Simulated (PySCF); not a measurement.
# AgCl2H4O2+: ligand-field states

Wanted: ligand-field states for AgCl2H4O2+.

Programs: PySCF 2.14.0, with routines of our own; each step states its level. All values are computed. Atoms count from 0.

### Step 1. The starting structure

9 atoms, charge 1, states of the metal's open shell are computed; geometry from: model start, shaken.

### Step 2. Optimising the geometry at PBE0-D3(BJ)/def2-TZVP

What the job is given:

```
{"job": {"xc": "PBE0", "basis": "def2-TZVP", "d3": "d3bj", "grid": 1, "maxiter": 45, "kind": "geom"}, "charge": 1, "metal": "Ag", "open_shell": "d8"}
Ag     0.000020     0.004480    -0.004110
Cl     2.326640    -0.006820    -0.014870
O     -1.989100     0.020100    -0.007380
H     -2.574310     0.782350     0.005350
H     -2.563420    -0.788960    -0.000440
Cl     0.010430     2.319840    -0.006860
O     -0.028520    -2.009340    -0.027630
H     -0.003530    -2.584010     0.779070
H      0.002350    -2.567800    -0.812750
```

The run is started by

```console
> OMP_NUM_THREADS=1 python lf_run.py task.json out
```

One launch serves the whole session: the jobs run in the order shown.

Log:

```text
step   0  E = -1219.59084730  max force = 0.054810
step   1  E = -1219.60516660  max force = 0.019628
step   2  E = -1219.60653755  max force = 0.009013
step   3  E = -1219.60773586  max force = 0.007690
step   4  E = -1219.60854862  max force = 0.006460
step   5  E = -1219.60205284  max force = 0.017396
step   6  E = -1219.60862320  max force = 0.006784
step   7  E = -1219.60948268  max force = 0.003148
step   8  E = -1219.60975155  max force = 0.001742
step   9  E = -1219.60984468  max force = 0.001496
step  10  E = -1219.60986796  max force = 0.000434
step  11  E = -1219.60987375  max force = 0.000323
optimisation converged
```

Wall time 8.2 min (1 thread of Intel Xeon at 2.50GHz, shared host); peak memory 0.83 GiB.

Step by step: (the energy doesn't fall at every step)

| step | energy from step 0 (eV) | largest force component (eV/Å) |
| --- | --- | --- |
| 0 | 0.0000 | 2.8184 |
| 1 | -0.3896 | 1.0093 |
| 2 | -0.4270 | 0.4635 |
| 3 | -0.4596 | 0.3954 |
| 4 | -0.4817 | 0.3322 |
| 5 | -0.3049 | 0.8945 |
| 6 | -0.4837 | 0.3488 |
| 7 | -0.5071 | 0.1619 |
| 8 | -0.5144 | 0.0896 |
| 9 | -0.5169 | 0.0769 |
| 10 | -0.5176 | 0.0223 |
| 11 | -0.5177 | 0.0166 |

Close pairs (by a distance rule), those that changed most:

| bond | before (Å) | after (Å) | change (Å) |
| --- | --- | --- | --- |
| Ag0–O6 | 2.014 | 2.160 | +0.146 |
| Ag0–O2 | 1.989 | 2.124 | +0.135 |
| Ag0–Cl1 | 2.327 | 2.210 | -0.116 |
| Ag0–Cl5 | 2.315 | 2.215 | -0.101 |
| O2–H4 | 0.992 | 0.963 | -0.029 |
| O6–H7 | 0.991 | 0.968 | -0.023 |
| O6–H8 | 0.964 | 0.968 | +0.004 |
| O2–H3 | 0.961 | 0.964 | +0.003 |

Final coordinates:

```
Ag   -0.00368   -0.01282   -0.00924
Cl    2.20655   -0.01011   -0.01710
O    -2.12603    0.07608   -0.01063
H    -2.59099    0.92033    0.01460
H    -2.75131   -0.65624    0.00800
Cl    0.15697    2.19549    0.03554
O    -0.17056   -2.16629   -0.02916
H     0.24770   -2.59276    0.73204
H     0.21191   -2.58384   -0.81367
```

| at the end point | value |
| --- | --- |
| point group (found at 0.08 Å tolerance) | Cs |
| rotational constants (GHz, main isotopes) | 2.048, 1.955, 1.005 |

### Step 3. Ligand-field states: state-averaged CASSCF

What the job is given:

```
{"job": {"kind": "lf", "basis": {"metal": "x2c-TZVPall", "ligand": "x2c-SVPall"}, "nevpt": true}, "charge": 1, "metal": "Ag", "open_shell": "d8"}
Ag     0.000000     0.000000     0.000000
Cl     2.207598     0.107886     0.000000
O     -2.124129    -0.012316    -0.000000
H     -2.628862     0.809078    -0.000000
H     -2.713979    -0.773305    -0.000000
Cl     0.055161     2.213840    -0.000000
O     -0.064155    -2.159057     0.000000
H      0.355889    -2.561627     0.772936
H      0.355889    -2.561627    -0.772936
```

With the program's defaults for keys left out, this is: state-averaged CASSCF of the metal d shell, SC-NEVPT2 on the averaged canonical orbitals, state-interaction spin-orbit coupling.

Log:

```text
basis functions 147, electrons 100, active (8e, 5o)
stage 1: DIIS on the effective Fock matrix, level shift 0.30
cycle   1  E = -6385.3049270600  dE = -6.385e+03  max|g| = 6.121e-01
cycle   2  E = -6385.6587603814  dE = -3.538e-01  max|g| = 1.907e-01
cycle   3  E = -6385.6409361365  dE =  1.782e-02  max|g| = 2.231e-01
cycle   4  E = -6385.5618899227  dE =  7.905e-02  max|g| = 1.540e-01
cycle   5  E = -6385.6032129080  dE = -4.132e-02  max|g| = 1.265e-01
cycle   6  E = -6385.6252158914  dE = -2.200e-02  max|g| = 1.463e-01
cycle   7  E = -6385.7372559883  dE = -1.120e-01  max|g| = 1.423e-01
cycle   8  E = -6385.7555134331  dE = -1.826e-02  max|g| = 2.378e-01
cycle   9  E = -6385.7491491606  dE =  6.364e-03  max|g| = 2.500e-01
cycle  10  E = -6385.7399189871  dE =  9.230e-03  max|g| = 2.641e-01
cycle  11  E = -6385.7306313451  dE =  9.288e-03  max|g| = 2.793e-01
...
cycle  45  E = -6386.0100458132  dE = -6.258e-05  max|g| = 4.549e-03
cycle  46  E = -6386.0100988861  dE = -5.307e-05  max|g| = 1.073e-03
cycle  47  E = -6386.0101224736  dE = -2.359e-05  max|g| = 5.473e-04
cycle  48  E = -6386.0101281616  dE = -5.688e-06  max|g| = 4.947e-04
cycle  49  E = -6386.0101301406  dE = -1.979e-06  max|g| = 2.136e-04
cycle  50  E = -6386.0101306785  dE = -5.379e-07  max|g| = 1.529e-04
cycle  51  E = -6386.0101310206  dE = -3.421e-07  max|g| = 8.817e-05
cycle  52  E = -6386.0101311822  dE = -1.616e-07  max|g| = 6.003e-05
cycle  53  E = -6386.0101312481  dE = -6.582e-08  max|g| = 3.273e-05
cycle  54  E = -6386.0101312670  dE = -1.894e-08  max|g| = 1.639e-05
cycle  55  E = -6386.0101312717  dE = -4.738e-09  max|g| = 8.188e-06
converged average energy = -6386.0101312717

 mult deg   label        CASSCF/cm-1   NEVPT2/cm-1
   1   1   1A'                 0.0           0.0
   3   1   3A''             7170.6        9505.3
   3   1   3A'             14738.4        9897.6
   3   1   3A'              3162.4       10005.6
   1   1   1A'             11956.0       10544.8
   1   1   1A'             18281.0       11746.5
   3   1   3A''            12930.6       11988.8
   1   1   1A''            17394.9       13488.3
   1   1   1A'             15788.2       19442.0
   1   1   1A''            13000.7       19469.3
   1   1   1A''            10205.7       21665.0
   1   1   1A''            10718.2       22314.0
   3   1   3A''            10972.4       25670.3
   3   1   3A''            10255.4       25924.9
   3   1   3A'              9547.7       26163.1
   1   1   1A'             11106.8       26339.1
   3   1   3A'             10517.9       26500.0
   3   1   3A''            53238.0       42240.7
   3   1   3A''            54391.2       42932.0
   1   1   1A'             62360.2       45602.6
   1   1   1A''            63116.7       47291.9
   1   1   1A'             72779.4       48883.9
   1   1   1A''            64392.6       49070.6
   1   1   1A'             64777.4       50036.1
   1   1   1A'             75568.5       55989.7

spin-orbit levels / cm-1
      0.00  x1  1A' 1.00
   9291.66  x1  3A'' 0.72 3A' 0.23 3A' 0.05
   9315.41  x1  3A'' 0.72 3A' 0.27
   9430.56  x1  3A'' 0.91 3A' 0.07
   9830.84  x1  3A' 0.81 3A' 0.18
  10013.41  x1  3A' 0.77 3A' 0.17
  10017.05  x1  3A' 0.65 3A' 0.20 3A'' 0.12
  10035.46  x1  3A' 0.93 3A'' 0.03 3A' 0.03
  10048.92  x1  3A' 0.48 3A' 0.26 3A'' 0.23
  10082.73  x1  3A' 0.72 3A'' 0.22 3A' 0.05
  10553.02  x1  1A' 0.94 3A' 0.03
  11592.33  x1  1A' 0.64 3A'' 0.34
  12065.28  x1  3A'' 0.96
  12074.31  x1  3A'' 0.96
  12268.20  x1  3A'' 0.65 1A' 0.33
  13554.72  x1  1A'' 0.99
  19469.05  x1  1A'' 1.00
  19480.51  x1  1A' 0.99
  21654.99  x1  1A'' 0.99
  22295.10  x1  1A'' 0.99
  25311.46  x1  3A'' 0.54 3A' 0.18 3A'' 0.14
  25414.57  x1  3A'' 0.77 3A' 0.13 3A' 0.09
  25549.03  x1  3A'' 0.45 3A'' 0.30 3A' 0.17
  25666.46  x1  3A'' 0.69 3A' 0.25 3A' 0.06
  25707.75  x1  3A'' 0.89 3A'' 0.10
  25947.81  x1  3A'' 0.97
  26247.67  x1  3A' 0.59 1A' 0.38
  26288.43  x1  3A' 0.78 3A' 0.18 3A'' 0.05
  26348.95  x1  3A' 0.61 3A' 0.30 3A'' 0.09
  26727.29  x1  3A' 0.64 3A'' 0.20 3A' 0.14
```

Wall time 50 s (1 thread of Intel Xeon at 2.50GHz, shared host); peak memory 0.47 GiB.

Warnings kept with the result: an active orbital is not mainly the metal shell.

An active orbital is only 6 % metal, under the run's own bar for a metal shell, so levels, ζ, ground spin and magnetism of this run may not be those of the metal's shell and are not read here.

### Step 4. Ligand-field states: state-averaged CASSCF (basis x2c-TZVPall)

Settings changed since step 3:

```diff
@@ -1,2 +1,2 @@
-{"job": {"kind": "lf", "basis": {"metal": "x2c-TZVPall", "ligand": "x2c-SVPall"}, "nevpt": true}, "charge": 1, "metal": "Ag", "open_shell": "d8"}
+{"job": {"kind": "lf", "basis": "x2c-TZVPall", "nevpt": true}, "charge": 1, "metal": "Ag", "open_shell": "d8"}
 Ag     0.000000     0.000000     0.000000
```

With the program's defaults for keys left out, this is: state-averaged CASSCF of the metal d shell, SC-NEVPT2 on the averaged canonical orbitals, state-interaction spin-orbit coupling.

Log:

```text
basis functions 223, electrons 100, active (8e, 5o)
stage 1: DIIS on the effective Fock matrix, level shift 0.30
cycle   1  E = -6385.8253496857  dE = -6.386e+03  max|g| = 6.295e-01
cycle   2  E = -6386.1970746909  dE = -3.717e-01  max|g| = 1.824e-01
cycle   3  E = -6386.1677621637  dE =  2.931e-02  max|g| = 2.380e-01
cycle   4  E = -6386.1547227268  dE =  1.304e-02  max|g| = 1.558e-01
cycle   5  E = -6386.2041405924  dE = -4.942e-02  max|g| = 9.564e-02
cycle   6  E = -6386.2636665177  dE = -5.953e-02  max|g| = 1.550e-01
cycle   7  E = -6386.2492863462  dE =  1.438e-02  max|g| = 2.700e-01
cycle   8  E = -6386.2441987164  dE =  5.088e-03  max|g| = 3.249e-01
cycle   9  E = -6386.2693660126  dE = -2.517e-02  max|g| = 3.190e-01
cycle  10  E = -6386.2873979482  dE = -1.803e-02  max|g| = 3.101e-01
cycle  11  E = -6386.2957948819  dE = -8.397e-03  max|g| = 3.061e-01
...
cycle  31  E = -6386.5348652626  dE = -1.956e-04  max|g| = 2.100e-03
cycle  32  E = -6386.5349164951  dE = -5.123e-05  max|g| = 9.785e-04
cycle  33  E = -6386.5349256340  dE = -9.139e-06  max|g| = 4.808e-04
cycle  34  E = -6386.5349289569  dE = -3.323e-06  max|g| = 2.455e-04
cycle  35  E = -6386.5349294534  dE = -4.965e-07  max|g| = 1.361e-04
cycle  36  E = -6386.5349296290  dE = -1.757e-07  max|g| = 8.107e-05
cycle  37  E = -6386.5349297066  dE = -7.753e-08  max|g| = 5.830e-05
cycle  38  E = -6386.5349297564  dE = -4.979e-08  max|g| = 3.727e-05
cycle  39  E = -6386.5349297849  dE = -2.857e-08  max|g| = 2.620e-05
cycle  40  E = -6386.5349297944  dE = -9.431e-09  max|g| = 1.530e-05
cycle  41  E = -6386.5349297965  dE = -2.115e-09  max|g| = 6.546e-06
converged average energy = -6386.5349297965

 mult deg   label        CASSCF/cm-1   NEVPT2/cm-1
   1   1   1A'                 0.0           0.0
   3   1   3A'             14835.8        9633.6
   3   1   3A''             7249.5        9797.1
   1   1   1A'             11999.1       10199.0
   3   1   3A'              3233.9       10803.5
   1   1   1A'             18364.7       11331.0
   3   1   3A''            12970.0       12035.5
   1   1   1A''            17452.3       13287.5
   1   1   1A''            13121.9       20490.5
   1   1   1A'             15839.8       20943.3
   1   1   1A''            10359.3       22279.0
   1   1   1A''            10892.9       23642.7
   3   1   3A''            11146.5       27192.2
   3   1   3A''            10429.3       27324.8
   1   1   1A'             11254.3       27708.9
   3   1   3A'              9712.6       27715.4
   3   1   3A'             10684.6       27904.3
   3   1   3A''            53492.4       41267.0
   3   1   3A''            54515.7       41947.0
   1   1   1A'             62472.6       43894.4
   1   1   1A''            63308.3       45632.9
   1   1   1A''            64515.9       47456.2
   1   1   1A'             72960.2       47813.2
   1   1   1A'             64910.2       48321.2
   1   1   1A'             75718.5       54888.3

spin-orbit levels / cm-1
      0.00  x1  1A' 1.00
   9339.53  x1  3A' 0.63 3A'' 0.33
   9359.16  x1  3A' 0.61 3A'' 0.37
   9601.13  x1  3A' 0.98
   9714.96  x1  3A'' 0.93 1A' 0.04
  10036.85  x1  3A'' 0.64 3A' 0.27 1A' 0.09
  10051.86  x1  3A'' 0.61 3A' 0.38
  10229.78  x1  1A' 0.87 3A' 0.08
  10768.96  x1  3A' 0.96 3A'' 0.04
  10780.21  x1  3A' 0.92 3A'' 0.03
  10809.47  x1  3A' 0.97
  11301.80  x1  1A' 0.80 3A'' 0.15 3A'' 0.04
  12105.77  x1  3A'' 0.97
  12136.26  x1  3A'' 0.95 3A' 0.04
  12240.26  x1  3A'' 0.82 1A' 0.14 3A' 0.04
  13363.81  x1  1A'' 0.98
  20489.90  x1  1A'' 1.00
  20971.77  x1  1A' 0.99
  22273.64  x1  1A'' 0.99
  23621.66  x1  1A'' 0.99
  26775.78  x1  3A'' 0.40 3A'' 0.26 1A' 0.18
  26915.33  x1  3A'' 0.76 3A' 0.12 3A' 0.12
  26976.84  x1  3A'' 0.38 3A'' 0.37 3A' 0.22
  27088.16  x1  3A'' 0.74 3A' 0.18 3A' 0.08
  27217.48  x1  3A'' 0.88 3A'' 0.12
  27350.55  x1  3A'' 0.91 3A'' 0.08
  27718.58  x1  3A' 0.54 1A' 0.45
  27806.85  x1  3A' 0.72 3A' 0.26
  27840.59  x1  3A' 0.56 3A' 0.41
  28163.14  x1  3A' 0.51 3A' 0.25 3A'' 0.22
```

It took 71 s on 1 thread of Intel Xeon at 2.50GHz, shared host; peak memory 0.8 GiB.

Warnings kept with the result: an active orbital is not mainly the metal shell.

An active orbital is only 3 % metal, under the run's own bar for a metal shell, so levels, ζ, ground spin and magnetism of this run may not be those of the metal's shell and are not read here.

### Step 5. Ligand-field states: state-averaged CASSCF (avg hs)

Settings changed since step 4:

```diff
@@ -1,2 +1,2 @@
-{"job": {"kind": "lf", "basis": "x2c-TZVPall", "nevpt": true}, "charge": 1, "metal": "Ag", "open_shell": "d8"}
+{"job": {"kind": "lf", "basis": {"metal": "x2c-TZVPall", "ligand": "x2c-SVPall"}, "nevpt": true, "avg": "hs"}, "charge": 1, "metal": "Ag", "open_shell": "d8"}
 Ag     0.000000     0.000000     0.000000
```

Level: state-averaged CASSCF of the metal d shell, SC-NEVPT2 on the averaged canonical orbitals, state-interaction spin-orbit coupling.

Log:

```text
basis functions 147, electrons 100, active (8e, 5o)
stage 1: DIIS on the effective Fock matrix, level shift 0.30
cycle   1  E = -6385.3210496980  dE = -6.385e+03  max|g| = 6.121e-01
cycle   2  E = -6385.6796903162  dE = -3.586e-01  max|g| = 1.836e-01
cycle   3  E = -6385.6531932638  dE =  2.650e-02  max|g| = 2.217e-01
cycle   4  E = -6385.5692143117  dE =  8.398e-02  max|g| = 1.668e-01
cycle   5  E = -6385.6215896955  dE = -5.238e-02  max|g| = 1.301e-01
cycle   6  E = -6385.6359472382  dE = -1.436e-02  max|g| = 1.688e-01
cycle   7  E = -6385.7439080435  dE = -1.080e-01  max|g| = 2.362e-01
cycle   8  E = -6385.8213394309  dE = -7.743e-02  max|g| = 2.956e-01
cycle   9  E = -6385.8373737646  dE = -1.603e-02  max|g| = 2.883e-01
cycle  10  E = -6385.8484140351  dE = -1.104e-02  max|g| = 2.784e-01
cycle  11  E = -6385.8543960924  dE = -5.982e-03  max|g| = 2.732e-01
...
cycle  45  E = -6386.0344816669  dE = -1.900e-04  max|g| = 2.424e-03
cycle  46  E = -6386.0345461590  dE = -6.449e-05  max|g| = 1.527e-03
cycle  47  E = -6386.0345713160  dE = -2.516e-05  max|g| = 4.732e-04
cycle  48  E = -6386.0345771303  dE = -5.814e-06  max|g| = 2.235e-04
cycle  49  E = -6386.0345785999  dE = -1.470e-06  max|g| = 1.966e-04
cycle  50  E = -6386.0345789696  dE = -3.697e-07  max|g| = 9.492e-05
cycle  51  E = -6386.0345790862  dE = -1.166e-07  max|g| = 5.593e-05
cycle  52  E = -6386.0345791267  dE = -4.053e-08  max|g| = 3.048e-05
cycle  53  E = -6386.0345791408  dE = -1.411e-08  max|g| = 1.938e-05
cycle  54  E = -6386.0345791443  dE = -3.525e-09  max|g| = 1.080e-05
cycle  55  E = -6386.0345791450  dE = -6.876e-10  max|g| = 4.207e-06
converged average energy = -6386.0345791450

 mult deg   label        CASSCF/cm-1   NEVPT2/cm-1
   1   1   1A'                 0.0           0.0
   1   1   1A'            -14322.5        3770.9
   3   1   3A''            -9212.9       11246.8
   3   1   3A'            -12999.0       11510.1
   3   1   3A'             -1778.7       11855.8
   1   1   1A'              1781.6       13482.9
   3   1   3A''            -3605.4       13864.5
   1   1   1A''              655.6       15449.6
   1   1   1A''            -4433.1       16747.2
   1   1   1A''            -6789.5       26138.0
   1   1   1A'             -4678.0       26615.9
   1   1   1A''            -7211.8       28296.9
   3   1   3A''            -6975.7       28792.1
   3   1   3A'             -7462.7       28856.4
   3   1   3A''            -7200.8       29016.2
   1   1   1A'             -6849.7       29453.6
   3   1   3A'             -7078.4       29536.1
   3   1   3A''            40355.8       46780.8
   3   1   3A''            41360.2       47211.9
   1   1   1A'             50602.9       51144.2
   1   1   1A''            51174.3       52694.2
   1   1   1A'             62030.2       53547.5
   1   1   1A''            52108.5       53655.2
   1   1   1A'             52174.8       54451.8
   1   1   1A'             63730.3       60276.5

spin-orbit levels / cm-1
      0.00  x1  1A' 1.00
   3780.20  x1  1A' 1.00
  11091.57  x1  3A'' 0.75 3A' 0.13 3A' 0.12
  11149.17  x1  3A'' 0.82 3A' 0.09 3A' 0.07
  11167.70  x1  3A'' 0.85 3A' 0.08 3A' 0.06
  11489.21  x1  3A' 0.95 3A' 0.04
  11578.17  x1  3A' 0.86 3A'' 0.12
  11578.23  x1  3A' 0.81 3A'' 0.17
  11843.51  x1  3A' 0.94 3A' 0.03
  11969.10  x1  3A' 0.86 3A'' 0.13
  11976.19  x1  3A' 0.84 3A'' 0.14
  13383.95  x1  1A' 0.75 3A'' 0.24
  13932.29  x1  3A'' 0.98
  13948.61  x1  3A'' 0.97
  14076.42  x1  3A'' 0.75 1A' 0.24
  15510.58  x1  1A'' 0.99
  16777.05  x1  1A'' 1.00
  26096.88  x1  1A'' 0.98
  26557.60  x1  1A' 0.96
  28102.74  x1  1A'' 0.72 3A' 0.10 3A' 0.09
  28353.78  x1  3A' 0.35 3A'' 0.31 3A'' 0.23
  28570.72  x1  3A' 0.42 3A'' 0.35 3A'' 0.16
  28641.47  x1  3A'' 0.49 3A' 0.20 1A'' 0.15
  28696.42  x1  3A'' 0.57 3A' 0.20 3A'' 0.14
  28852.44  x1  3A'' 0.81 3A'' 0.15
  28990.36  x1  3A' 0.77 3A'' 0.11 3A' 0.10
  29027.85  x1  3A'' 0.94 3A'' 0.05
  29147.65  x1  3A' 0.48 1A' 0.33 3A'' 0.17
  29307.08  x1  3A' 0.39 3A'' 0.32 3A' 0.26
  29696.36  x1  3A' 0.72 3A'' 0.18 3A' 0.07
```

Run time: 45 s. Hardware: 1 thread of Intel Xeon at 2.50GHz, shared host; peak memory 0.5 GiB.

Warnings kept with the result: an active orbital is not mainly the metal shell.

An active orbital is only 2 % metal, under the run's own bar for a metal shell, so levels, ζ, ground spin and magnetism of this run may not be those of the metal's shell and are not read here.

### Step 6. Summary of results

| quantity | value |
| --- | --- |
| point group | Cs |
| rotational constants (main isotopes) | 2.05, 1.95, 1.00 GHz |

What this shows: Over 11 steps the energy fell by 0.518 eV; of the close pairs, Ag0–O6 changed most, 2.014 to 2.160 Å. Steps 3, 4, 5 are set aside: its active space failed the test for the metal's shell.
